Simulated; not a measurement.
# Be3OsC2: one candidate of a structure search, part 2 of 2

Aim: relax a trial structure of Be3OsC2 and see where it ends.

DFT PBE, scalar-relativistic, plane waves, PAW.

## 4. Spin check on a coarse mesh

Contents of input.yaml:

```yaml
crystal:
  lattice:
    - [3.3803129268, 0.0, 0.0]
    - [-1.6901564634, 2.9274368674, 0.0]
    - [0.0, 0.0, 7.0166983586]
  atoms:
    - { symbol: Be, position: [0.3333333333, 0.6666666667, 0.0] }
    - { symbol: Be, position: [0.6666666667, 0.3333333333, 0.0] }
    - { symbol: Be, position: [0.0, 0.0, 0.0] }
    - { symbol: Os, position: [0.0, 0.0, 0.5], spin: 1.0 }
    - { symbol: C, position: [0.0, 0.0, 0.7709174465] }
    - { symbol: C, position: [0.0, 0.0, 0.2290825535] }
basis:
  ecutwfc: 420
kpoints:
  mp_grid: { grid: [6, 6, 4] }
hamiltonian:
  xc: pbe
scf:
  occupations: { method: gaussian, width: 0.1 }
  lower_state_search: "off"
output:
  forces: true
  stress: true
  eigenvalues: true
  populations: true
magnetization:
  spin_polarized: true
```

Started as:

```bash
$ dft run input.yaml --threads 1 --pin off --max-ram 2560MiB --backend cpu --events-out ev --progress --plain --runs-dir out
```

The log of the run, shortened:

```text
[...]
SCF converged after 18 iterations
Magnetization: -0.0000 μB (15.0000 up, 15.0000 down)
Absolute magnetization: 0.0000 μB (∫|ρ↑−ρ↓|, with the PAW one-centre terms)
Spin contamination: 0.0000 ħ² per cell (⟨S²⟩ above its minimum at these occupations)
Per-site moments (μB) at R_I (Å): [(4.128618057936431e-8, 0.8050451385280873), (4.128618058198897e-8, 0.8050451385280873), (8.213711237955057e-9, 0.6630538105650303), (-6.915595716973045e-7, 0.7841402258962196), (1.1948203278159e-7, 0.6630538105650303), (1.1948203276344455e-7, 0.6630538105650305)]
Free energy (F): -12154.875322 eV
[...]
E sigma→0 (E₀):  -12154.871353 eV
Entropy (-TS):   -0.007938 eV (-1.323 meV/atom)
Fermi energy:    8.320166 eV
[...]
--- Forces (eV/Å), atoms counted from 1 ---
  atom   1  Be     0.00000000     0.00000000     0.00000000
  atom   2  Be     0.00000000    -0.00000000     0.00000000
  atom   3  Be     0.00000000     0.00000000     0.00000000
  atom   4  Os     0.00000000    -0.00000000     0.00000000
  atom   5  C      0.00000000     0.00000000     0.00075427
  atom   6  C      0.00000000     0.00000000    -0.00075427
[...]
--- Stress (GPa, compression-positive) ---
        0.044003      -0.000000       0.000000
        0.000000       0.044003       0.000000
        0.000000       0.000000       0.057544
  P = ⅓ Tr σ = 0.0485 GPa (0.485 kbar)
--- Band table (eV; the first three rows and the last of 42) ---
[... band rows left out ...]
[...]
--- Löwdin populations: 6 sites ---
  site symbol       q [e]    m [muB]
     0     Be      0.9893     0.0000
     1     Be      0.9893     0.0000
     2     Be      0.8266     0.0000
     3     Os     15.4379    -0.0000
     4      C      5.0785     0.0000
     5      C      5.0785     0.0000
  spilling = 0.053335 (of n_electrons = 30.000000)
```

Run time: 14 s. Hardware: 1 thread of Arm Neoverse N1, shared host; peak memory 0.35 GiB.

Per atom:

```
atom  Löwdin electrons
 Be1              0.99
 Be2              0.99
 Be3              0.83
 Os4             15.44
  C5              5.08
  C6              5.08
```

The Löwdin counts miss 1.60 of the 30 electrons, which the atomic orbitals do not span, so they are no charges.

The same cell is solved with trial moments on Os. The largest site moment that stays is 0.00 μB and the cell's total 0.00 μB. The workflow keeps spin only above 0.25 μB on a site, so the next run goes without spin.

## 5. Final relaxation

The end of the coarse run is made exact in the group found at a tolerance of 0.06 Å and reduced to its primitive cell.

Contents of input.yaml:

```yaml
crystal:
  lattice:
    - [3.3803129268, 0.0, 0.0]
    - [-1.6901564634, 2.9274368674, 0.0]
    - [0.0, 0.0, 7.0166983586]
  atoms:
    - { symbol: Be, position: [0.3333333333, 0.6666666667, 0.0] }
    - { symbol: Be, position: [0.6666666667, 0.3333333333, 0.0] }
    - { symbol: Be, position: [0.0, 0.0, 0.0] }
    - { symbol: Os, position: [0.0, 0.0, 0.5] }
    - { symbol: C, position: [0.0, 0.0, 0.7709174465] }
    - { symbol: C, position: [0.0, 0.0, 0.2290825535] }
basis:
  ecutwfc: 420
kpoints:
  mp_grid: { grid: [12, 12, 6] }
hamiltonian:
  xc: pbe
scf:
  occupations: { method: gaussian, width: 0.1 }
output:
  forces: true
  stress: true
  eigenvalues: true
  write_density: true
  write_potential: true
  elf: true
  volumetric_format: npy
relax:
  adjacent_minimum: "off"
  f_tol: 0.01
  max_steps: 80
  cell: { stress_tol: 0.05 }
```

Started as:

```bash
$ dft run input.yaml --threads 1 --pin off --max-ram 2560MiB --backend cpu --events-out ev --progress --plain --runs-dir out
```

The log of the run:

```text
Warning: RAYON_NUM_THREADS=1 ignored (pool sized by the plan → 1); use --threads N
[... 10 set-up lines as earlier in the session ...]
Crystal: 6 atoms, lattice volume = 69.435 Å³
Basis set: ecut = 420 eV, 1355 PW (Γ), exchange–correlation on 48×48×96 points (8 copies of the dense FFT grid, shifted against one another)
Bands: 21, of which v1, the nominal top of the filled ones, is band 15 counted from 1 (14 counted from 0)
[... 1 set-up line as earlier in the session ...]
Space group: P6/mmm (ITA 191), of the structure as read, at distance tolerance 4.1e-5 Å
k-points: 76 of 864
[... 10 set-up lines as earlier in the session ...]
SCF iter   1: F=—  HF=-12155.033901 eV  |F-HF|=—  |Δ(HF+E_count)|=         —  Δρ=2.43e-2  dr2=1.66e0  ethr=1.77e-3  ⟨swp⟩=6.5  Hψ=8395  notcnv=0
preconditioner: auto → Kerker (q_TF=auto, 2.372 Å⁻¹)  [metal: Δε(μ)=0.027 eV  Ē_g=7.169 eV  σ=0.100 eV  W_gap=0.15  n_scr=22 (ndim 8)  ℏωp=20.9 eV  f_vac=0.000  D(μ)=2.77/eV (n_scr^D=24)]
SCF iter   2: F=—  HF=-12154.948442 eV  |F-HF|=—  |Δ(HF+E_count)|=   8.55e-2  Δρ=1.32e-2  dr2=5.26e-1  ethr=1.77e-3  ⟨swp⟩=1.0  Hψ=2204  notcnv=0
SCF iter   3: F=—  HF=-12154.900365 eV  |F-HF|=—  |Δ(HF+E_count)|=   4.81e-2  Δρ=2.01e-3  dr2=1.95e-2  ethr=1.75e-3  ⟨swp⟩=1.2  Hψ=1547  notcnv=0
SCF iter   4: F=—  HF=-12154.897925 eV  |F-HF|=—  |Δ(HF+E_count)|=   2.44e-3  Δρ=6.29e-4  dr2=6.15e-4  ethr=6.51e-5  ⟨swp⟩=1.1  Hψ=2109  notcnv=0  defer=60
SCF iter   5: F=—  HF=-12154.897819 eV  |F-HF|=—  |Δ(HF+E_count)|=   1.06e-4  Δρ=2.34e-4  dr2=5.53e-5  ethr=2.05e-6  ⟨swp⟩=2.1  Hψ=2152  notcnv=0  defer=67
SCF iter   6: F=—  HF=-12154.897933 eV  |F-HF|=—  |Δ(HF+E_count)|=   1.13e-4  Δρ=4.48e-5  dr2=2.11e-6  ethr=1.84e-7  ⟨swp⟩=2.3  Hψ=2234  notcnv=0  defer=69
SCF iter   7: F=—  HF=-12154.897934 eV  |F-HF|=—  |Δ(HF+E_count)|=   9.35e-7  Δρ=1.19e-5  dr2=1.08e-7  ethr=7.02e-9  ⟨swp⟩=2.2  Hψ=2184  notcnv=0  defer=69
SCF iter   8: F=-12154.897934 eV  HF=-12154.897934 eV  |F-HF|=3.86e-10  |Δ(HF+E_count)|=   5.61e-8  Δρ=1.90e-6  dr2=3.32e-9  ethr=3.33e-10  ⟨swp⟩=11.3  Hψ=9267  notcnv=0
SCF 1 converged in 8 iterations: F = -12154.897934 eV  dr2 = 3.32e-9
relax step   1: F+E_penalty+E_count = -12154.89793361 eV  Δ(F+E_penalty+E_count) = +0.000e0 eV  max|allowed force component| = 1.327e-2 eV/Å  Δτ_max = 0.0000 Å  P = +0.135 GPa  Ω = 69.435 Å³  (8 SCF iters, dr2 threshold 1.00e-7 eV, accepted)
Crystal: 6 atoms, lattice volume = 69.479 Å³
[... 2 set-up lines as earlier in the session ...]
iter 1 solved again at ethr=3.13e-7 eV; its pass at ethr=3.10e-3 eV (dr2=9.40e-5 eV) is discarded
SCF iter   1: F=—  HF=-12154.897818 eV  |F-HF|=—  |Δ(HF+E_count)|=         —  Δρ=1.74e-4  dr2=9.43e-5  ethr=3.13e-7  ⟨swp⟩=1.0  Hψ=6946  notcnv=0
preconditioner: auto → Kerker (q_TF=auto, 2.372 Å⁻¹)  [metal: Δε(μ)=0.016 eV  Ē_g=7.143 eV  σ=0.100 eV  W_gap=0.09  n_scr=22 (ndim 8)  ℏωp=20.9 eV  f_vac=0.000  D(μ)=2.65/eV (n_scr^D=22)]
SCF iter   2: F=—  HF=-12154.897922 eV  |F-HF|=—  |Δ(HF+E_count)|=   1.04e-4  Δρ=9.31e-5  dr2=3.27e-5  ethr=3.13e-7  ⟨swp⟩=1.0  Hψ=1596  notcnv=0
SCF iter   3: F=—  HF=-12154.897918 eV  |F-HF|=—  |Δ(HF+E_count)|=   3.68e-6  Δρ=1.71e-5  dr2=7.51e-7  ethr=1.09e-7  ⟨swp⟩=1.1  Hψ=1604  notcnv=0
iter 4 did not close the SCF: its close was put off for the readings that it lacked (scf_convergence_deferred on its scf_iter line)
SCF iter   4: F=-12154.897918 eV  HF=-12154.897918 eV  |F-HF|=9.04e-9  |Δ(HF+E_count)|=   1.54e-7  Δρ=5.31e-6  dr2=3.68e-8  ethr=2.50e-9  ⟨swp⟩=2.1  Hψ=2141  notcnv=0
iter 5 did not close the SCF: its close was put off for the readings that it lacked (scf_convergence_deferred on its scf_iter line)
SCF iter   5: F=-12154.897918 eV  HF=-12154.897918 eV  |F-HF|=8.97e-10  |Δ(HF+E_count)|=   1.74e-9  Δρ=1.65e-6  dr2=3.30e-9  ethr=1.23e-10  ⟨swp⟩=2.4  Hψ=2318  notcnv=0
SCF iter   6: F=-12154.897918 eV  HF=-12154.897918 eV  |F-HF|=5.28e-11  |Δ(HF+E_count)|=  8.69e-10  Δρ=3.14e-7  dr2=5.35e-11  ethr=1.10e-11  ⟨swp⟩=4.7  Hψ=7754  notcnv=0
SCF 2 converged in 6 iterations: F = -12154.897918 eV  dr2 = 5.35e-11
relax step   2: F+E_penalty+E_count = -12154.89791797 eV  Δ(F+E_penalty+E_count) = +1.564e-5 eV  max|allowed force component| = 2.694e-3 eV/Å  Δτ_max = 0.0002 Å  P = +0.039 GPa  Ω = 69.479 Å³  energy of the carried Pulay correction = -4.189e-5 eV  (6 SCF iters, dr2 threshold 1.22e-7 eV, accepted)
Initial wavefunctions: pseudopotential atomic-orbital guess (no wavefunctions were taken with the density)
iter 1 solved again at ethr=2.65e-6 eV; its pass at ethr=3.10e-3 eV (dr2=7.94e-4 eV) is discarded
SCF iter   1: F=—  HF=-12154.897840 eV  |F-HF|=—  |Δ(HF+E_count)|=         —  Δρ=5.58e-6  dr2=1.28e-8  ethr=2.65e-6  ⟨swp⟩=2.6  Hψ=11888  notcnv=0
eigensolver tolerance schedule: the retry pair's looser diagonalisation over-reported the residual by 61847.06 of it (diagonalisation noise at an unbounded share of the residual, at the tolerance the schedule requests for it); recorded, not acted on — ethr = c·dr2/N_el stays at c = 1.0e-1
preconditioner: auto → Kerker (q_TF=auto, 2.372 Å⁻¹)  [metal: Δε(μ)=0.014 eV  Ē_g=7.143 eV  σ=0.100 eV  W_gap=0.08  n_scr=22 (ndim 8)  ℏωp=20.9 eV  f_vac=0.000  D(μ)=2.65/eV (n_scr^D=22)]
SCF iter   2: F=—  HF=-12154.897952 eV  |F-HF|=—  |Δ(HF+E_count)|=   1.11e-4  Δρ=2.43e-6  dr2=3.11e-9  ethr=4.28e-11  ⟨swp⟩=3.2  Hψ=3755  notcnv=0
SCF iter   3: F=—  HF=-12154.897952 eV  |F-HF|=—  |Δ(HF+E_count)|=  1.35e-10  Δρ=1.65e-6  dr2=1.37e-9  ethr=1.04e-11  ⟨swp⟩=1.0  Hψ=1596  notcnv=0
iter 4 did not close the SCF: its close was put off for the readings that it lacked (scf_convergence_deferred on its scf_iter line)
SCF iter   4: F=-12154.897952 eV  HF=-12154.897952 eV  |F-HF|=3.64e-12  |Δ(HF+E_count)|=  3.64e-12  Δρ=1.52e-7  dr2=8.17e-12  ethr=4.56e-12  ⟨swp⟩=2.2  Hψ=2275  notcnv=0
iter 5 did not close the SCF: its close was put off for the readings that it lacked (scf_convergence_deferred on its scf_iter line)
SCF iter   5: F=-12154.897952 eV  HF=-12154.897952 eV  |F-HF|=5.46e-12  |Δ(HF+E_count)|=  3.64e-12  Δρ=2.31e-8  dr2=5.88e-13  ethr=1.00e-12  ⟨swp⟩=1.0  Hψ=1596  notcnv=0
iter 6 did not close the SCF: its close was put off for the readings that it lacked (scf_convergence_deferred on its scf_iter line)
SCF iter   6: F=-12154.897952 eV  HF=-12154.897952 eV  |F-HF|=3.64e-12  |Δ(HF+E_count)|=  7.28e-12  Δρ=7.88e-9  dr2=6.47e-14  ethr=1.00e-12  ⟨swp⟩=1.0  Hψ=1596  notcnv=0
iter 7 did not close the SCF: its close was put off for the readings that it lacked (scf_convergence_deferred on its scf_iter line)
SCF iter   7: F=-12154.897952 eV  HF=-12154.897952 eV  |F-HF|=5.46e-12  |Δ(HF+E_count)|=  7.28e-12  Δρ=2.57e-9  dr2=6.17e-15  ethr=1.00e-12  ⟨swp⟩=1.0  Hψ=1596  notcnv=0
SCF iter   8: F=-12154.897952 eV  HF=-12154.897952 eV  |F-HF|=7.28e-12  |Δ(HF+E_count)|=  7.28e-12  Δρ=9.50e-10  dr2=4.54e-16  ethr=1.00e-12  ⟨swp⟩=2.3  Hψ=4538  notcnv=0
SCF 3 converged in 8 iterations: F = -12154.897952 eV  dr2 = 4.54e-16
relax step   3: F+E_penalty+E_count = -12154.89795174 eV  Δ(F+E_penalty+E_count) = -3.377e-5 eV  max|allowed force component| = 2.686e-3 eV/Å  Δτ_max = 0.0000 Å  P = +0.039 GPa  Ω = 69.479 Å³  stress off target by 4.17e-2 GPa  SCF on the basis re-selected at this cell (its energy is not comparable with the rows above)  (8 SCF iters)
basis re-selected at this cell: Δ(F+E_penalty+E_count) = -3.377e-5 eV, ΔP = +0.001 GPa vs the last step (what re-selecting the basis moved, of the pressure what is left beyond the Pulay correction that the steps carried, after the strain that the cell walked since its last selection, with what the two solves' SCF thresholds leave and, on support functions, any second-order correction that the steps lacked; it is no measure of the basis error at this ecutwfc). This SCF's stress stands 4.17e-2 GPa from its target on what of the cell is left free (relax.cell.stress_tol is 5.00e-2 GPa) and its largest allowed force component is 2.69e-3 eV/Å (relax.f_tol is 1.00e-2 eV/Å): within both
SCF converged after 8 iterations
Free energy (F): -12154.897952 eV
Harris-Foulkes:  -12154.897952 eV  (|F-HF|=7.28e-12)
Internal energy: -12154.884688 eV  (E = F + TS)
E sigma→0 (E₀):  -12154.891320 eV
Entropy (-TS):   -0.013264 eV (-2.211 meV/atom)
Fermi energy:    8.325318 eV
--- Per-component energies (eV) ---
  E_band       = -297.682635
  E_kinetic    = 786.441659
  E_local      = -2224.872310  (includes V_loc(G=0)·N_el)
  E_nonlocal   = 70.109109
  E_hartree    = 875.260265
  E_xc         = -414.726201
  E_vxc        = -455.230842  (∫ρ·V_xc dr)
  E_paw        = -9387.348323  (= ΣΔE_a)
  E_vpaw       = -224.650736  (= ΣTr[D̂ρ^β])
  E_aug_tail   = -0.000047  (compensation charges beyond the density's cutoff)
  E_ewald      = -1859.748841
  E_smearing   = -0.013264  (= −TS)
  E_closure    = -0.000000  (closes the sum)
  Σ components = -12154.897952   (vs F -12154.897952, Δ=0.00e0)
--- Forces (eV/Å), atoms counted from 1 ---
  atom   1  Be     0.00000000     0.00000000     0.00000000
  atom   2  Be     0.00000000    -0.00000000     0.00000000
  atom   3  Be     0.00000000     0.00000000     0.00000000
  atom   4  Os     0.00000000     0.00000000     0.00000000
  atom   5  C      0.00000000     0.00000000    -0.00268619
  atom   6  C      0.00000000     0.00000000     0.00268619
  max |Σ_I F_I| component: 5.55e-17 eV/Å
--- Stress (GPa, compression-positive) ---
        0.041714      -0.000000       0.000000
       -0.000000       0.041714       0.000000
        0.000000       0.000000       0.034814
  P = ⅓ Tr σ = 0.0394 GPa (0.394 kbar)
--- Band table (eV; the first three rows and the last of 76) ---
  k-point 0: bands = ["-77.5749", "-37.3085", "-36.7984", "-36.7984", "-4.4604", "-2.7880", "0.4010", "4.4262", "5.5915", "6.1638", "6.1638", "6.9028", "6.9028", "7.3433", "7.3433", "8.5619", "9.6178", "9.6178", "11.3442", "11.3442", "11.9590"]
  k-point 1: bands = ["-77.5749", "-37.3085", "-36.7984", "-36.7984", "-4.3916", "-2.9773", "0.7235", "4.4203", "5.0521", "5.9805", "5.9805", "7.2480", "7.2480", "7.3444", "7.3444", "8.9573", "9.6150", "9.6150", "10.7609", "10.7609", "12.0080"]
  k-point 2: bands = ["-77.5749", "-37.3085", "-36.7984", "-36.7984", "-4.1953", "-3.3740", "1.5025", "3.9517", "4.4489", "5.7683", "5.7683", "7.3466", "7.3466", "7.9414", "7.9414", "9.5475", "9.6093", "9.6093", "9.7755", "9.7755", "12.1136"]
  k-point 75: bands = ["-77.5724", "-37.3005", "-36.8433", "-36.8433", "-2.4907", "-2.1571", "1.9029", "1.9029", "2.9416", "4.6402", "5.4577", "5.4577", "5.9267", "5.9267", "7.6728", "7.6728", "10.3282", "10.9796", "12.3458", "12.3458", "13.9368"]
--- Relaxed structure (2 steps of the walk, 2 accepted, 1 SCFs on fresh bases) ---
  F+E_penalty+E_count = -12154.89795174 eV   max|allowed force component| = 2.686e-3 eV/Å   (the final SCF, on the basis selected at the relaxed cell)
  cell:  # Å, volume = 69.4785 Å³
    - [3.3809980686008676, 0.0, 0.0]
    - [-1.6904990343004338, 2.9280302175544732, 0.0]
    - [0.0, 0.0, 7.018269241571052]
  atoms:
    - { symbol: Be, position: [0.33333333333333337, 0.6666666666666669, 0.0] }
    - { symbol: Be, position: [0.6666666666666669, 0.3333333333333334, 0.0] }
    - { symbol: Be, position: [2.3376684683841533e-35, 6.39614780849418e-36, 0.0] }
    - { symbol: Os, position: [-1.6613284881071042e-35, 1.1878560215774903e-35, 0.5] }
    - { symbol: C, position: [3.014447907108935e-36, 3.6549416048538176e-36, 0.7709478108238593] }
    - { symbol: C, position: [1.4346524715946693e-35, 3.1067003641257437e-35, 0.22905218917614079] }
```

Wall time 36 s (1 thread of Arm Neoverse N1, shared host); peak memory 0.4 GiB.

The steps of the relaxation:

```csv
step,E - E(step 1) (eV/cell),largest force component (eV/Å),pressure (GPa),volume (Å³)
1,0.0000,0.0133,0.14,69.43
2,0.0000,0.0027,0.04,69.48
3,0.0000,0.0027,0.04,69.48
```

Step 1 is the start. Step 3 repeats the geometry before it on a plane-wave basis chosen anew for that cell, so its energy need not be comparable with the rows above.

|  | before | after | change |
| --- | --- | --- | --- |
| a (Å) | 3.380 | 3.381 | 0.0 % |
| b (Å) | 3.380 | 3.381 | 0.0 % |
| c (Å) | 7.017 | 7.018 | 0.0 % |
| volume (Å³/atom) | 11.57 | 11.58 | +0.1 % |
| shortest distance (Å) | 1.607 | 1.608 | 0.0 % |
| space group (0.01 Å) | P6/mmm | P6/mmm | same |

The run keeps the 24 symmetry operations of the start, so it could not have lowered the symmetry.

Density in a lattice plane of the grid's cell (edges 3.38 and 7.02 Å, at 0.000 of the third edge), which holds Be and Os and C.

Ten even steps from '0' (0.06 e/Å³) to '9' (7.73 e/Å³):
```
000000000000
000000000000
110000000001
211000000011
221000000012
211000000011
110000000001
331000000013
984100000148
996200000269
984100000148
331000000013
110000000001
211000000011
221000000012
211000000011
110000000001
000000000000
000000000000
000000000000
```
Columns run along the first of these edges and rows up along the second, over one cell in 12 and 20 even steps from the bottom left corner. Atoms in the plane (fractional): Be at (0.00, 0.00), Os at (1.00, 0.50), C at (0.00, 0.77), C at (0.00, 0.23).

ELF in the same plane.

Ten even steps from ' ' (0.00) to '@' (0.84):
```
  ..==##%%%%%%%%%%##==..
%%%%####****++****####%%
@@@@@@##++--::--++##@@@@
::++%%##==......==##%%++
::++%%%%++..  ..++%%%%++
@@@@@@%%==..  ..==%%@@@@
++++++==--......--==++++
++++==--::::::::::--==++
######==----------==####
::**%%++----==----++%%**
######==----------==####
++++==--::::::::::--==++
++++++==--......--==++++
@@@@@@%%==..  ..==%%@@@@
::++%%%%++..  ..++%%%%++
::++%%##==......==##%%++
@@@@@@##++--::--++##@@@@
%%%%####****++****####%%
  ..==##%%%%%%%%%%##==..
    ::##@@@@%%@@@@##::  
```
Columns run along the first of these edges and rows up along the second, over one cell in 12 and 20 even steps from the bottom left corner. Atoms in the plane (fractional): Be at (0.00, 0.00), Os at (1.00, 0.50), C at (0.00, 0.77), C at (0.00, 0.23).

Both are smooth fields of the valence electrons: close to the nuclei they are not physical.

Outside the cores ELF peaks at 0.86 in the shell around C, 0.6 Å from C; 0.86 on the C–Be line, 0.6 Å from C; 0.78 between the atoms, 1.1 Å from Be.

## 6. Variant: dr2_threshold 1.0e-11, mixing.algorithm anderson, mixing.beta 0.2, mixing.ndim 2

input.yaml: that of step 5 with these lines changed.

```diff
@@ -20,10 +20,8 @@
   occupations: { method: gaussian, width: 0.1 }
+  convergence: { dr2_threshold: 1.0e-11 }
+  mixing: { algorithm: anderson, beta: 0.2, ndim: 2 }
 output:
   forces: true
+  eigenvalues: true
   stress: true
-  eigenvalues: true
-  write_density: true
-  write_potential: true
-  elf: true
-  volumetric_format: npy
 relax:
```

Started as:

```bash
$ dft run input.yaml --threads 1 --pin off --max-ram 2560MiB --backend cpu --events-out ev --progress --plain --runs-dir out
```

The log of the run, shortened:

```text
Warning: RAYON_NUM_THREADS=1 ignored (pool sized by the plan → 1); use --threads N
[...]
[... 5 set-up lines as earlier in the session ...]
[...]
Crystal: 6 atoms, lattice volume = 69.435 Å³
Basis set: ecut = 420 eV, 1355 PW (Γ), exchange–correlation on 48×48×96 points (8 copies of the dense FFT grid, shifted against one another)
Bands: 21, of which v1, the nominal top of the filled ones, is band 15 counted from 1 (14 counted from 0)
[... 2 set-up lines as earlier in the session ...]
k-points: 76 of 864
[...]
--- Relaxed structure (2 steps of the walk, 2 accepted, 1 SCFs on fresh bases) ---
  F+E_penalty+E_count = -12154.89795175 eV   max|allowed force component| = 2.687e-3 eV/Å   (the final SCF, on the basis selected at the relaxed cell)
  cell:  # Å, volume = 69.4785 Å³
    - [3.3809973861090006, 0.0, 0.0]
    - [-1.6904986930545003, 2.9280296264991788, 0.0]
    - [0.0, 0.0, 7.018269463580864]
  atoms:
    - { symbol: Be, position: [0.3333333333333333, 0.6666666666666667, -1.287645220343856e-21] }
    - { symbol: Be, position: [0.6666666666666667, 0.3333333333333333, -1.287645220343856e-21] }
    - { symbol: Be, position: [3.4781795040078093e-36, 3.8405441082253e-36, -1.287645220343856e-21] }
    - { symbol: Os, position: [3.4781795040078093e-36, 3.8405441082253e-36, 0.49999999999999994] }
    - { symbol: C, position: [3.135528728552764e-36, 3.1552425573152097e-36, 0.7709478117971484] }
    - { symbol: C, position: [3.412394907433659e-36, 3.412230638906494e-36, 0.22905218820285145] }
```

Run time: 69 s. Hardware: 1 thread of Arm Neoverse N1, shared host; peak memory 0.39 GiB.

```
    run     ending  energy change  pressure (GPa)  gap (eV)  force (eV/Å)  cycles  time
 step 5  converged              0             0.0      0.00          0.00       -  36 s
variant  converged   0.0 meV/atom             0.0      0.00          0.00       -  69 s
```

The changed convergence setting and mixing doesn't alter the result here (within 0.5 meV/atom).

## 7. Summary of results

What follows sums up all 2 parts. Changes of volume or cell count from the first structure of part 1.

| quantity | value |
| --- | --- |
| symmetry at the end (tolerance 0.05 Å) | space group P6/mmm (No. 191) |
| conventional cell | a = 3.381 Å, b = 3.381 Å, c = 7.018 Å, α = 90.00°, β = 90.00°, γ = 120.00° |
| volume | 11.58 Å³/atom |
| energy over the elements | +1.64 eV/atom |
| gap on the mesh | none (metal) |

What this shows: The space group P6/mmm (No. 191) is kept, and the volume per atom grows by 9.9 % from the first guess. With a positive formation energy it can't be a ground state. No finished test with a distortion of lower symmetry is shown, so the end may be a saddle point. Spin-orbit coupling is left out for Os. Where forces pass 15 eV/Å atoms stand far too close, the PAW spheres overlap strongly and those numbers are rough. Other magnetic orders were not searched.
